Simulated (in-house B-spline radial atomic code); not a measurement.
# Cm⁹⁺: ionisation energy by several methods

The task here is to estimate one member of a computed series from the others.

The numbers are computed with in-house B-spline radial atomic code version 1 (Dirac-Coulomb, several functionals; spherical all-electron atom at the radial basis limit), except any that are marked as measured or tabulated.

## What is computed

```
element       : curium (Z = 96)
charge        : +9
electrons     : 87
configuration : [Xe] 4f14 5d10 5f5 6s2 6p2
nucleus       : Fermi, rms radius 5.815 fm
```

Outer shells as boxes (Hund's rule):

[Xe] 4f14 5d10 5f5 6s2 6p2
```
[Xe] core
4f [↑↓][↑↓][↑↓][↑↓][↑↓][↑↓][↑↓]
5d [↑↓][↑↓][↑↓][↑↓][↑↓]
5f [↑ ][↑ ][↑ ][↑ ][↑ ][  ][  ]
6s [↑↓]
6p [↑ ][↑ ][  ]
```

The boxes only draw the filling; these runs are spin-restricted and spherical.

Set-up of the first run:

The run's settings:

```ini
Z = 96
electrons = 87.0
configuration = [Xe] 4f14 5d10 5f5 6s2 6p2
hamiltonian = dirac
method = b88,p86
spin_polarised = False
nucleus = fermi
rms_radius = 5.815319278795736
mass_number = 247
atomic_mass = 247.070352678
speed_of_light = 137.035999084
```

Steps of the session up to this table: BP86, a GGA; BLYP, a GGA; RPBE, a GGA; LDA (PW92); AM05, a GGA; PW91, a GGA.

One of the session's tables, all rows but one given; the rest of the session is left out.

```
    method  ΔSCF (eV)  with Breit, QED, recoil (eV)
LDA (PW92)     136.77                        136.89
      BP86     136.57                        136.70
      BLYP     136.17                        136.30
      RPBE          ?                             ?
      AM05     136.58                        136.70
      PW91     136.55                        136.68
```

Q: Estimate the row for RPBE from the others.

**Answer.** ΔSCF (eV): 136.41; with Breit, QED, recoil (eV): 136.53. In the column «ΔSCF (eV)» it lies between BLYP (136.17) and PW91 (136.55).

Cost: 6 timed runs behind this needed 2 to 2.1 s of wall time each (median 2.1 s), on one thread (processor not recorded).
